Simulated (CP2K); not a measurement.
# SnH3F (SnFH3): MNDO

What is the energy change on altering one bond length of SnH3F (SnFH3) at MNDO? 

Program for the calculation: CP2K 2026.2.

3 further runs of the same task are left out: 2 that didn't finish, 1 set aside as unsound or not needed.

**1. The system as given**

The species is SnH3F (5 atoms), meant as a singlet with charge 0. SMILES: `[H][Sn]([H])([H])[F]`. The shape comes from GFN2-xTB, which is rough for such elements, and wasn't checked as a minimum.

Bond lengths: Sn1–F2 1.924 Å, Sn1–H3 1.664 Å, Sn1–H4 1.662 Å, Sn1–H5 1.663 Å. Angles: F2–Sn1–H3 102.5°, F2–Sn1–H4 102.8°, F2–Sn1–H5 102.6°, H3–Sn1–H4 115.3°, H3–Sn1–H5 115.3°, H4–Sn1–H5 115.5°.

**2. The energy at MNDO**

The input, molecule.xyz:

```xyz
5

Sn    -0.002590     0.002420    -0.166930
F      0.011740    -0.019270     1.757340
H      1.619230     0.010970    -0.538180
H     -0.817750     1.408460    -0.512480
H     -0.810630    -1.402580    -0.539750
```

The input, qs.inp:

```
&GLOBAL
    PROJECT qs
    RUN_TYPE ENERGY
    PRINT_LEVEL MEDIUM
&END GLOBAL
&FORCE_EVAL
    METHOD Quickstep
    &DFT
        CHARGE 0
        MULTIPLICITY 1
        &QS
            METHOD MNDO
            EPS_DEFAULT 1.0E-10
            &SE
                &COULOMB
                    CUTOFF [angstrom] 50
                    RC_RANGE [angstrom] 0
                &END COULOMB
                &EXCHANGE
                    CUTOFF [angstrom] 50
                    RC_RANGE [angstrom] 0
                &END EXCHANGE
            &END SE
        &END QS
        &POISSON
            PERIODIC NONE
            POISSON_SOLVER ANALYTIC
        &END POISSON
        &SCF
            SCF_GUESS ATOMIC
            EPS_SCF 1.0E-06
            MAX_SCF 100
            ADDED_MOS 4
            &DIAGONALIZATION
                ALGORITHM STANDARD
            &END DIAGONALIZATION
            &MIXING
                METHOD DIRECT_P_MIXING
                ALPHA 0.4
            &END MIXING
        &END SCF
        &PRINT
            &MOMENTS
                PERIODIC F
                REFERENCE COM
                MAX_MOMENT 1
            &END MOMENTS
            &MO ON
                ENERGIES T
                OCCUPATION_NUMBERS T
                NDIGITS 6
                &EACH
                    QS_SCF 0
                &END EACH
                ADD_LAST NUMERIC
            &END MO
            &HIRSHFELD OFF
            &END HIRSHFELD
        &END PRINT
    &END DFT
    &SUBSYS
        &CELL
            ABC [angstrom] 14.4 14.8 14.3
            PERIODIC NONE
        &END CELL
        &TOPOLOGY
            COORD_FILE_NAME molecule.xyz
            COORD_FILE_FORMAT XYZ
            &CENTER_COORDINATES
            &END CENTER_COORDINATES
        &END TOPOLOGY
    &END SUBSYS
&END FORCE_EVAL
```

Started as:

```sh
$ OMP_NUM_THREADS=1 cp2k.psmp -i qs.inp > qs.out 2>&1
```

The program printed:

```text
CP2K| version string:                                       CP2K version 2026.2
[...]
 GLOBAL| Method name                                                        CP2K
[...]
 GLOBAL| Run type                                                         ENERGY
[...]
                             - Atoms:                                          5
[...]
                             - Spherical basis functions:                     11
[...]
 Number of electrons:                                                         14
[...]
     1 P_Mix/Diag. 0.40E+00    0.0     0.79095693       -20.4432527121 -2.04E+01
[...]
    15 DIIS/Diag.  0.78E-07    0.0     0.00000020       -22.6395993212 -9.39E-12
  *** SCF run converged in    15 steps ***
  Core-core repulsion energy [eV]:                            388.66604348743925
  Core Hamiltonian energy [eV]:                             -1022.30255916117130
  Two-electron integral energy [eV]:                           35.16337637368665
  Electronic energy [eV]:                                   -1004.72087097432802
  Total energy [eV]:                                         -616.05482748688871
  Atomic reference energy [eV]:                               615.45481608242324
  Heat of formation [kcal/mol]:                               -13.83659278863058
[...]
 SE_DIPOLE| Moment [Debye]          0.03082443      -0.03762885       3.18348225
 SE_DIPOLE| Derivative [a.u.]       0.00000000       0.00000000       0.00000000
 ENERGY| Total FORCE_EVAL ( QS ) energy [hartree]            -22.639599321166344
[...]
```

It took 0.88 s on 1 thread of Intel Xeon 6975P-C (Granite Rapids), shared host; peak memory 0.19 GiB.

**3. The distorted shape**

The input, molecule.xyz:

```xyz
5

Sn    -0.975716    -0.002710     0.055828
F     -0.961386    -0.024400     1.980098
H      1.619230     0.010970    -0.538180
H     -1.790876     1.403330    -0.289722
H     -1.783756    -1.407710    -0.316992
```

The input, calc.inp:

```
&GLOBAL
  PROJECT_NAME calc
  RUN_TYPE ENERGY
  PRINT_LEVEL MEDIUM
&END

&FORCE_EVAL
  METHOD QS
  &DFT
    # Quickstep
    &QS
      METHOD MNDO
      EPS_DEFAULT 1.0E-10
      &SE
        &COULOMB
          CUTOFF [angstrom] 50
          RC_RANGE [angstrom] 0
        &END
        &EXCHANGE
          CUTOFF [angstrom] 50
          RC_RANGE [angstrom] 0
        &END
      &END
    &END
    &POISSON
      PERIODIC NONE
      POISSON_SOLVER ANALYTIC
    &END
    &SCF
      SCF_GUESS ATOMIC
      EPS_SCF 1.0E-06
      MAX_SCF 100
      ADDED_MOS 4
      &DIAGONALIZATION
        ALGORITHM STANDARD
      &END
      &MIXING
        METHOD DIRECT_P_MIXING
        ALPHA 0.4
      &END
    &END
    # extra output
    &PRINT
      &MOMENTS
        PERIODIC F
        REFERENCE COM
        MAX_MOMENT 1
      &END
      &MO ON
        ENERGIES T
        OCCUPATION_NUMBERS T
        NDIGITS 6
        &EACH
          QS_SCF 0
        &END
        ADD_LAST NUMERIC
      &END
      &HIRSHFELD OFF
      &END
    &END
  &END
  &SUBSYS
    &CELL
      ABC 15.4 14.8 14.5
      PERIODIC NONE
    &END
    &TOPOLOGY
      COORD_FILE_NAME molecule.xyz
      COORD_FILE_FORMAT XYZ
      &CENTER_COORDINATES
      &END
    &END
  &END
&END
```

Started as:

```sh
$ OMP_NUM_THREADS=1 cp2k.psmp -i calc.inp -o calc.out
```

The program printed:

```text
CP2K| version string:                                       CP2K version 2026.2
[...]
 GLOBAL| Method name                                                        CP2K
[...]
 GLOBAL| Run type                                                         ENERGY
[...]
                             - Atoms:                                          5
[...]
                             - Spherical basis functions:                     11
[...]
 Number of electrons:                                                         14
[...]
     1 P_Mix/Diag. 0.40E+00    0.0     0.82916680       -20.5027367378 -2.05E+01
[...]
    16 DIIS/Diag.  0.25E-06    0.0     0.00000035       -22.5188279876 -8.14E-12
  *** SCF run converged in    16 steps ***
  Core-core repulsion energy [eV]:                            370.16498938164807
  Core Hamiltonian energy [eV]:                             -1020.37362459112035
  Two-electron integral energy [eV]:                           74.88032567737362
  Electronic energy [eV]:                                    -982.93346175243357
  Total energy [eV]:                                         -612.76847237078539
  Atomic reference energy [eV]:                               615.45481608242324
  Heat of formation [kcal/mol]:                                61.94856256331987
[...]
 SE_DIPOLE| Moment [Debye]         -1.15580287      -0.04118589       3.14399501
 SE_DIPOLE| Derivative [a.u.]       0.00000000       0.00000000       0.00000000
 ENERGY| Total FORCE_EVAL ( QS ) energy [hartree]            -22.518827987616120
[...]
```

It took 0.92 s on 1 thread of Intel Xeon 6975P-C (Granite Rapids), shared host; peak memory 0.18 GiB.

**4. Outcome**

Level: MNDO.

| quantity | value |
| --- | --- |
| first shape: total energy | -22.63960 Eh |
| first shape: dipole moment | 3.18 D |
| first shape: HOMO energy | -12.34 eV |
| first shape: LUMO energy | -1.48 eV |
| first shape: HOMO–LUMO gap | 10.85 eV |
| first shape: heat of formation | -13.8 kcal/mol |
| distorted shape: total energy | -22.51883 Eh |
| distorted shape: dipole moment | 3.35 D |
| distorted shape: HOMO energy | -9.94 eV |
| distorted shape: LUMO energy | -3.02 eV |
| distorted shape: HOMO–LUMO gap | 6.92 eV |
| distorted shape: heat of formation | 61.9 kcal/mol |
| energy change with the Sn1–H3 bond stretched from 1.664 to 2.662 Å | 3.286 eV |

One bond (distorted shape) is far stretched, which a spin-restricted single reference describes badly. With the Sn1–H3 bond stretched from 1.664 to 2.662 Å the energy rises by 3.29 eV (76 kcal/mol). The first shape isn't relaxed at this level, so the change isn't measured from a minimum. A restricted reference can't describe the breaking bond well at this length.
